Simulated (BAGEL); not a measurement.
# RI-MP2/def2-SVP (density fitting with qzvpp-jkfit) run of AlGeH4Cl (SMILES [Cl][AlH][GeH3])

What is the energy change on altering one bond length of AlGeH4Cl at RI-MP2/def2-SVP (density fitting with qzvpp-jkfit)? 

The results are computed with BAGEL 1.2.2.

6 further runs of the same task are left out: 2 that didn't finish, 4 set aside as unsound or not needed.

### Step 1. The structure to begin with

AlGeH4Cl has 7 atoms, charge 0, and is taken as a singlet. SMILES: `[Cl][AlH][GeH3]`. The coordinates come from a PBE0-D4/def2-TZVP relaxation.

Bond lengths: Cl1–Al2 2.102 Å, Al2–Ge3 2.467 Å, Al2–H4 1.580 Å, Ge3–H5 1.540 Å, Ge3–H6 1.540 Å, Ge3–H7 1.540 Å. Angles: Cl1–Al2–Ge3 116.8°, Cl1–Al2–H4 116.5°, Ge3–Al2–H4 126.7°, Al2–Ge3–H5 111.0°, Al2–Ge3–H6 111.0°, Al2–Ge3–H7 112.3°, H5–Ge3–H6 107.2°, H5–Ge3–H7 107.6°, H6–Ge3–H7 107.6°.

### Step 2. A single-point energy at RI-MP2/def2-SVP (density fitting with qzvpp-jkfit)

input.json reads:

```json
{ "bagel": [

{
  "title": "molecule",
  "basis": "svp",
  "df_basis": "qzvpp-jkfit",
  "angstrom": true,
  "geometry": [
    { "atom": "Cl", "xyz": [   -2.499300,   -1.527200,   -0.126900 ] },
    { "atom": "Al", "xyz": [   -0.425400,   -1.314700,    0.144500 ] },
    { "atom": "Ge", "xyz": [    0.501100,    0.959800,   -0.093300 ] },
    { "atom": "H", "xyz": [    0.379500,   -2.632000,    0.480000 ] },
    { "atom": "H", "xyz": [    0.225700,    1.522500,   -1.499900 ] },
    { "atom": "H", "xyz": [   -0.144000,    1.926400,    0.916800 ] },
    { "atom": "H", "xyz": [    2.023700,    0.997300,    0.133100 ] }
  ]
},
{
  "title": "hf"
},
{
  "title": "mp2",
  "ncore": 19
}

]}
```

Launch:

```console
BAGEL_NUM_THREADS=1 BAGEL input.json > input.out
```

The log of the run:

```text
* using 1 threads per process

  ===============================================================
  ===============================================================

  *** Geometry ***

  { "atom" : "Cl", "xyz" : [     -4.722993,     -2.885990,     -0.239806 ] },
  { "atom" : "Al", "xyz" : [     -0.803889,     -2.484423,      0.273065 ] },
  { "atom" : "Ge", "xyz" : [      0.946942,      1.813759,     -0.176311 ] },
  { "atom" : "H", "xyz" : [      0.717151,     -4.973759,      0.907069 ] },
  { "atom" : "H", "xyz" : [      0.426511,      2.877108,     -2.834400 ] },
  { "atom" : "H", "xyz" : [     -0.272121,      3.640368,      1.732501 ] },
  { "atom" : "H", "xyz" : [      3.824239,      1.884624,      0.251523 ] },

  Number of auxiliary basis functions:      594

  Since a DF basis is specified, we compute 2- and 3-index integrals:
    o Being stored without compression. Storage requirement is 0.037 GB

  Number of basis functions:       88
  Number of electrons      :       66

    * METHOD: MOLECULE                             0.31

  *** RHF ***

  === Nuclear Repulsion ===
   276.6386202032

      * DIIS with orbital gradients will be used.

  === RHF iteration (svp) ===
      0      -2778.64225031          0.00651137           0.13
      1      -2778.68881684          0.00213649           0.13
      2      -2778.69370183          0.00075288           0.13
      3      -2778.69432450          0.00009532           0.13
      4      -2778.69433283          0.00004182           0.13
      5      -2778.69433402          0.00000785           0.13
      6      -2778.69433409          0.00000177           0.13
      7      -2778.69433409          0.00000049           0.13
      8      -2778.69433409          0.00000010           0.13
      9      -2778.69433409          0.00000003           0.14
     10      -2778.69433409          0.00000001           0.14
     11      -2778.69433409          0.00000000           0.13
    * SCF iteration converged.

    * Permanent dipole moment:
           (   -0.495695,     0.020585,    -0.077033) a.u.

    * METHOD: HF                                   1.86

  *** RHF ***

  === Nuclear Repulsion ===
   276.6386202032

      * DIIS with orbital gradients will be used.

  === RHF iteration (svp) ===
      0      -2778.69433409          0.00000000           0.11
    * SCF iteration converged.

    * Permanent dipole moment:
           (   -0.495695,     0.020585,    -0.077033) a.u.

  === DF-MP2 calculation ===

    * freezing 19 orbitals
    * 3-index integral transformation done
    * assembly done

      MP2 correlation energy:   -0.4294330204      0.04

      MP2 total energy:       -2779.1237671141

    * METHOD: MP2                                  0.30

  ===============================================================
```

It took 2.6 s on 1 thread of Arm Neoverse V2, shared host; peak memory 0.16 GiB.

### Step 3. The distorted shape, same level

job.json reads:

```json
{ "bagel": [

{
  "title": "molecule",
  "basis": "svp",
  "df_basis": "qzvpp-jkfit",
  "angstrom": true,
  "geometry": [
    { "atom": "Cl", "xyz": [   -2.638288,   -1.868407,   -0.091227 ] },
    { "atom": "Al", "xyz": [   -0.564388,   -1.655907,    0.180173 ] },
    { "atom": "Ge", "xyz": [    0.501100,    0.959800,   -0.093300 ] },
    { "atom": "H", "xyz": [    0.240512,   -2.973207,    0.515673 ] },
    { "atom": "H", "xyz": [    0.225700,    1.522500,   -1.499900 ] },
    { "atom": "H", "xyz": [   -0.144000,    1.926400,    0.916800 ] },
    { "atom": "H", "xyz": [    2.023700,    0.997300,    0.133100 ] }
  ]
},
{
  "title": "hf"
},
{
  "title": "mp2",
  "ncore": 19
}

]}
```

Launch:

```console
BAGEL_NUM_THREADS=1 BAGEL job.json > job.out
```

The log of the run:

```text
* using 1 threads per process

  ===============================================================
  ===============================================================

  *** Geometry ***

  { "atom" : "Cl", "xyz" : [     -4.985642,     -3.530778,     -0.172394 ] },
  { "atom" : "Al", "xyz" : [     -1.066539,     -3.129211,      0.340478 ] },
  { "atom" : "Ge", "xyz" : [      0.946942,      1.813759,     -0.176311 ] },
  { "atom" : "H", "xyz" : [      0.454502,     -5.618547,      0.974481 ] },
  { "atom" : "H", "xyz" : [      0.426511,      2.877108,     -2.834400 ] },
  { "atom" : "H", "xyz" : [     -0.272121,      3.640368,      1.732501 ] },
  { "atom" : "H", "xyz" : [      3.824239,      1.884624,      0.251523 ] },

  Number of auxiliary basis functions:      594

  Since a DF basis is specified, we compute 2- and 3-index integrals:
    o Being stored without compression. Storage requirement is 0.037 GB

  Number of basis functions:       88
  Number of electrons      :       66

    * METHOD: MOLECULE                             0.30

  *** RHF ***

  === Nuclear Repulsion ===
   257.8665927097

      * DIIS with orbital gradients will be used.

  === RHF iteration (svp) ===
      0      -2778.62699630          0.00656306           0.13
      1      -2778.67548823          0.00215374           0.12
      2      -2778.68077883          0.00074928           0.12
      3      -2778.68146841          0.00007112           0.12
      4      -2778.68147667          0.00002363           0.11
      5      -2778.68147724          0.00000821           0.11
      6      -2778.68147730          0.00000186           0.10
      7      -2778.68147731          0.00000054           0.11
      8      -2778.68147731          0.00000011           0.11
      9      -2778.68147731          0.00000003           0.11
     10      -2778.68147731          0.00000001           0.11
     11      -2778.68147731          0.00000000           0.11
    * SCF iteration converged.

    * Permanent dipole moment:
           (   -0.456305,     0.124067,    -0.088269) a.u.

    * METHOD: HF                                   1.62

  *** RHF ***

  === Nuclear Repulsion ===
   257.8665927097

      * DIIS with orbital gradients will be used.

  === RHF iteration (svp) ===
      0      -2778.68147731          0.00000000           0.11
    * SCF iteration converged.

    * Permanent dipole moment:
           (   -0.456305,     0.124067,    -0.088269) a.u.

  === DF-MP2 calculation ===

    * freezing 19 orbitals
    * 3-index integral transformation done
    * assembly done

      MP2 correlation energy:   -0.4272284297      0.04

      MP2 total energy:       -2779.1087057393

    * METHOD: MP2                                  0.27

  ===============================================================
```

Run time: 2.4 s. Hardware: 1 thread of Arm Neoverse V2, shared host; peak memory 0.16 GiB.

### Step 4. Summary of results

Level: RI-MP2/def2-SVP (density fitting with qzvpp-jkfit), 19 core orbitals frozen.

| quantity | value |
| --- | --- |
| first shape: total energy | -2779.12377 Eh |
| first shape: correlation energy (19 core orbitals frozen) | -429.4 mEh |
| distorted shape: total energy | -2779.10871 Eh |
| distorted shape: correlation energy (19 core orbitals frozen) | -427.2 mEh |
| energy change with the Al2–Ge3 bond stretched from 2.467 to 2.838 Å | 0.410 eV |

With the Al2–Ge3 bond stretched from 2.467 to 2.838 Å the energy rises by 0.41 eV (9.5 kcal/mol). The first shape isn't relaxed at this level, so the change isn't measured from a minimum.
